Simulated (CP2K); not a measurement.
**C2HCl2FSn (SMILES C#[C][Sn]([F])([Cl])[Cl]): PM3**

What is the energy difference between two shapes of C2HCl2FSn at PM3? 

Program for the calculation: CP2K 2026.2.

5 further runs of the same task are left out: 4 that didn't finish, 1 set aside as unsound or not needed.

**1. Starting point**

C2HCl2FSn has 7 atoms, charge 0, and is taken as a singlet. As SMILES, `C#[C][Sn]([F])([Cl])[Cl]`. Geometry: a rough force-field guess.

Bond lengths: C1–C2 1.266 Å, C2–Sn3 2.121 Å, Sn3–F4 1.874 Å, Sn3–Cl5 2.344 Å, Sn3–Cl6 2.367 Å, C1–H7 1.026 Å. Angles: C1–C2–Sn3 178.6°, C2–Sn3–F4 107.1°, C2–Sn3–Cl5 108.8°, C2–Sn3–Cl6 108.2°, F4–Sn3–Cl5 111.5°, F4–Sn3–Cl6 111.1°, Cl5–Sn3–Cl6 110.0°, C2–C1–H7 176.3°.

**2. Energy and gradient at PM3**

molecule.pdb reads:

```
HETATM    1 C    MOL A   1       2.162  -0.686  -0.179  1.00  0.00           C
HETATM    2 C    MOL A   1       0.951  -0.328  -0.094  1.00  0.00           C
HETATM    3 Sn   MOL A   1      -1.091   0.224   0.062  1.00  0.00          SN
HETATM    4 F    MOL A   1      -2.103  -1.341  -0.137  1.00  0.00           F
HETATM    5 Cl   MOL A   1      -1.583   1.783  -1.618  1.00  0.00          CL
HETATM    6 Cl   MOL A   1      -1.433   1.195   2.193  1.00  0.00          CL
HETATM    7 H    MOL A   1       3.158  -0.916  -0.272  1.00  0.00           H
END
```

run.inp reads:

```
&FORCE_EVAL
   METHOD QS
   &DFT
      # Quickstep
      &QS
         METHOD PM3
         EPS_DEFAULT 1.0E-10
         &SE
            &COULOMB
               CUTOFF [angstrom] 50
               RC_RANGE [angstrom] 0
            &END COULOMB
            &EXCHANGE
               CUTOFF [angstrom] 50
               RC_RANGE [angstrom] 0
            &END EXCHANGE
         &END SE
      &END QS
      # no periodic images
      &POISSON
         PERIODIC NONE
         POISSON_SOLVER ANALYTIC
      &END POISSON
      &SCF
         SCF_GUESS ATOMIC
         EPS_SCF 1.0E-06
         MAX_SCF 50
         &OT
            MINIMIZER DIIS
            PRECONDITIONER FULL_SINGLE_INVERSE
         &END OT
         &OUTER_SCF
            EPS_SCF 1.0E-06
            MAX_SCF 5
         &END OUTER_SCF
      &END SCF
      # extra output
      &PRINT
         &MOMENTS
            PERIODIC F
            REFERENCE COM
            MAX_MOMENT 1
         &END MOMENTS
         &MO_CUBES
            NLUMO 1
            NHOMO -1
            WRITE_CUBE F
         &END MO_CUBES
         &HIRSHFELD OFF
         &END HIRSHFELD
      &END PRINT
   &END DFT
   &SUBSYS
      # box in angstrom
      &CELL
         ABC 13.3 11.1 11.8
         PERIODIC NONE
      &END CELL
      &TOPOLOGY
         COORD_FILE_NAME molecule.pdb
         COORD_FILE_FORMAT PDB
         CONN_FILE_FORMAT OFF
         &CENTER_COORDINATES
         &END CENTER_COORDINATES
      &END TOPOLOGY
   &END SUBSYS
   # extra output
   &PRINT
      &FORCES ON
      &END FORCES
   &END PRINT
&END FORCE_EVAL

&GLOBAL
   PROJECT_NAME run
   RUN_TYPE ENERGY_FORCE
   PRINT_LEVEL MEDIUM
&END GLOBAL
```

Run with:

```sh
$ OMP_NUM_THREADS=1 cp2k.psmp -i run.inp > run.out 2>&1
```

Standard output:

```text
CP2K| version string:                                       CP2K version 2026.2
[...]
 GLOBAL| Method name                                                        CP2K
[...]
 GLOBAL| Run type                                                   ENERGY_FORCE
[...]
                             - Atoms:                                          7
[...]
                             - Spherical basis functions:                     25
[...]
 Number of electrons:                                                         34
[...]
     1 OT DIIS     0.80E-01    0.0     0.35586919       -46.5479591342 -4.65E+01
[...]
    23 OT DIIS     0.80E-01    0.0     0.00000084       -51.7334043583 -2.45E-10
  *** SCF run converged in    23 steps ***
  Core-core repulsion energy [eV]:                           2061.39724078801373
  Core Hamiltonian energy [eV]:                             -2251.37456313271196
  Two-electron integral energy [eV]:                        -2435.52040371081875
  Electronic energy [eV]:                                   -3469.13476498812133
  Total energy [eV]:                                        -1407.73752420010783
  Atomic reference energy [eV]:                              1405.87262425955100
  Heat of formation [kcal/mol]:                               -43.00561768824348
[...]
 SE_DIPOLE| Moment [Debye]         -1.88731704       1.08862052       0.32703720
 SE_DIPOLE| Derivative [a.u.]       0.00000000       0.00000000       0.00000000
 *** WARNING in qs_scf_post_se.F:140 :: Printing of MO cube files not ***
 *** implemented for Semi-Empirical method.                           ***
 ENERGY| Total FORCE_EVAL ( QS ) energy [hartree]            -51.733404358368020
 FORCES| Atomic forces [hartree/bohr]
 FORCES|   Atom     x               y               z               |f|
 FORCES|      1 -1.58764171E-01  5.01671333E-02  1.01587377E-02   1.66811280E-01
 FORCES|      2  8.76837799E-02 -3.05892628E-02 -5.34192317E-03   9.30198065E-02
 FORCES|      3  6.12324211E-02  1.74426821E-02  3.92951814E-03   6.37894793E-02
 FORCES|      4 -1.67531127E-02 -2.16213928E-02 -2.73006932E-03   2.74882645E-02
 FORCES|      5 -1.27767444E-03 -2.68972201E-03  1.49998802E-03   3.33421963E-03
 FORCES|      6 -8.96309641E-04 -3.63661938E-03 -5.73169643E-03   6.84694936E-03
 FORCES|      7  2.87750663E-02 -9.07281844E-03 -1.78455492E-03   3.02242470E-02
 FORCES| Sum    -4.02455846E-16 -6.80011603E-16 -4.40619763E-16
 FORCES| Total atomic force                                       9.04727729E-16
[...]
```

Wall time 1.2 s (1 thread of Arm Neoverse N1, shared host); peak memory 0.13 GiB.

**3. The distorted shape at the same level**

molecule.pdb reads:

```
HETATM    1 C    MOL A   1       2.138  -0.716  -0.166  1.00  0.00           C
HETATM    2 C    MOL A   1       0.945  -0.398  -0.042  1.00  0.00           C
HETATM    3 Sn   MOL A   1      -1.126   0.223  -0.056  1.00  0.00          SN
HETATM    4 F    MOL A   1      -2.220  -1.349  -0.128  1.00  0.00           F
HETATM    5 Cl   MOL A   1      -1.629   1.777  -1.687  1.00  0.00          CL
HETATM    6 Cl   MOL A   1      -1.399   1.184   2.245  1.00  0.00          CL
HETATM    7 H    MOL A   1       3.169  -0.939  -0.375  1.00  0.00           H
END
```

gas.inp reads:

```
&GLOBAL
 PROJECT_NAME gas
 RUN_TYPE ENERGY_FORCE
 PRINT_LEVEL MEDIUM
&END GLOBAL
&FORCE_EVAL
 METHOD QS
 &DFT
  &QS
   METHOD PM3
   EPS_DEFAULT 1.0E-10
   &SE
    &COULOMB
     CUTOFF [angstrom] 50
     RC_RANGE [angstrom] 0
    &END COULOMB
    &EXCHANGE
     CUTOFF [angstrom] 50
     RC_RANGE [angstrom] 0
    &END EXCHANGE
   &END SE
  &END QS
  &POISSON
   PERIODIC NONE
   POISSON_SOLVER ANALYTIC
  &END POISSON
  &SCF
   SCF_GUESS ATOMIC
   EPS_SCF 1.0E-06
   MAX_SCF 50
   &OT
    MINIMIZER DIIS
    PRECONDITIONER FULL_SINGLE_INVERSE
   &END OT
   &OUTER_SCF
    EPS_SCF 1.0E-06
    MAX_SCF 5
   &END OUTER_SCF
  &END SCF
  &PRINT
   &MOMENTS
    PERIODIC F
    REFERENCE COM
    MAX_MOMENT 1
   &END MOMENTS
   &MO_CUBES
    NLUMO 1
    NHOMO -1
    WRITE_CUBE F
   &END MO_CUBES
   &HIRSHFELD OFF
   &END HIRSHFELD
  &END PRINT
 &END DFT
 &SUBSYS
  &CELL
   ABC 13.4 11.1 11.9
   PERIODIC NONE
  &END CELL
  &TOPOLOGY
   COORD_FILE_NAME molecule.pdb
   COORD_FILE_FORMAT PDB
   CONN_FILE_FORMAT OFF
   &CENTER_COORDINATES
   &END CENTER_COORDINATES
  &END TOPOLOGY
 &END SUBSYS
 &PRINT
  &FORCES ON
  &END FORCES
 &END PRINT
&END FORCE_EVAL
```

Run with:

```sh
$ OMP_NUM_THREADS=1 cp2k.psmp -i gas.inp > gas.out 2>&1
```

Standard output:

```text
CP2K| version string:                                       CP2K version 2026.2
[...]
 GLOBAL| Method name                                                        CP2K
[...]
 GLOBAL| Run type                                                   ENERGY_FORCE
[...]
                             - Atoms:                                          7
[...]
                             - Spherical basis functions:                     25
[...]
 Number of electrons:                                                         34
[...]
     1 OT DIIS     0.80E-01    0.0     0.35731194       -46.5836394420 -4.66E+01
[...]
    25 OT DIIS     0.80E-01    0.0     0.00000092       -51.7301946578 -1.16E-10
  *** SCF run converged in    25 steps ***
  Core-core repulsion energy [eV]:                           2032.36158307152027
  Core Hamiltonian energy [eV]:                             -2249.22097612889820
  Two-electron integral energy [eV]:                        -2381.58158150235568
  Electronic energy [eV]:                                   -3440.01176688007627
  Total energy [eV]:                                        -1407.65018380855599
  Atomic reference energy [eV]:                              1405.87262425955100
  Heat of formation [kcal/mol]:                               -40.99150025162687
[...]
 SE_DIPOLE| Moment [Debye]         -1.84375103       0.58924276       1.60573749
 SE_DIPOLE| Derivative [a.u.]       0.00000000       0.00000000       0.00000000
 *** WARNING in qs_scf_post_se.F:140 :: Printing of MO cube files not ***
 *** implemented for Semi-Empirical method.                           ***
 ENERGY| Total FORCE_EVAL ( QS ) energy [hartree]            -51.730194657889172
 FORCES| Atomic forces [hartree/bohr]
 FORCES|   Atom     x               y               z               |f|
 FORCES|      1 -8.40130934E-02  2.57612049E-02  3.81398637E-03   8.79567282E-02
 FORCES|      2  4.30901051E-02 -1.09545240E-02 -1.59356986E-02   4.72303424E-02
 FORCES|      3  4.65522782E-02 -9.60521058E-03  3.91684704E-02   6.15917507E-02
 FORCES|      4  1.91725453E-03  5.60794171E-03 -2.01181166E-03   6.25877474E-03
 FORCES|      5 -1.43572010E-03  5.00296421E-04 -2.94774020E-03   3.31673951E-03
 FORCES|      6  6.60522639E-04 -1.07161983E-02 -2.79032466E-02   2.98975646E-02
 FORCES|      7 -6.77134696E-03 -5.93510097E-04  5.81604024E-03   8.94593304E-03
 FORCES| Sum     1.94289029E-16 -5.55111512E-16  3.46944695E-17
 FORCES| Total atomic force                                       5.89152548E-16
[...]
```

Wall time 1.3 s (1 thread of Arm Neoverse N1, shared host); peak memory 0.13 GiB.

**4. Outcome**

Level: PM3.

| quantity | value |
| --- | --- |
| first shape: total energy | -51.73340 Eh |
| first shape: dipole moment | 2.20 D |
| first shape: heat of formation at this unrelaxed shape | -43.0 kcal/mol |
| first shape: largest force on an atom | 8.578 eV/Å |
| distorted shape: total energy | -51.73019 Eh |
| distorted shape: dipole moment | 2.51 D |
| distorted shape: heat of formation at this unrelaxed shape | -41.0 kcal/mol |
| distorted shape: largest force on an atom | 4.523 eV/Å |
| energy change with the atoms displaced | 0.087 eV |

With the atoms displaced the energy rises by 0.09 eV (8.4 kJ/mol). The first shape isn't relaxed at this level, so the change isn't measured from a minimum. 
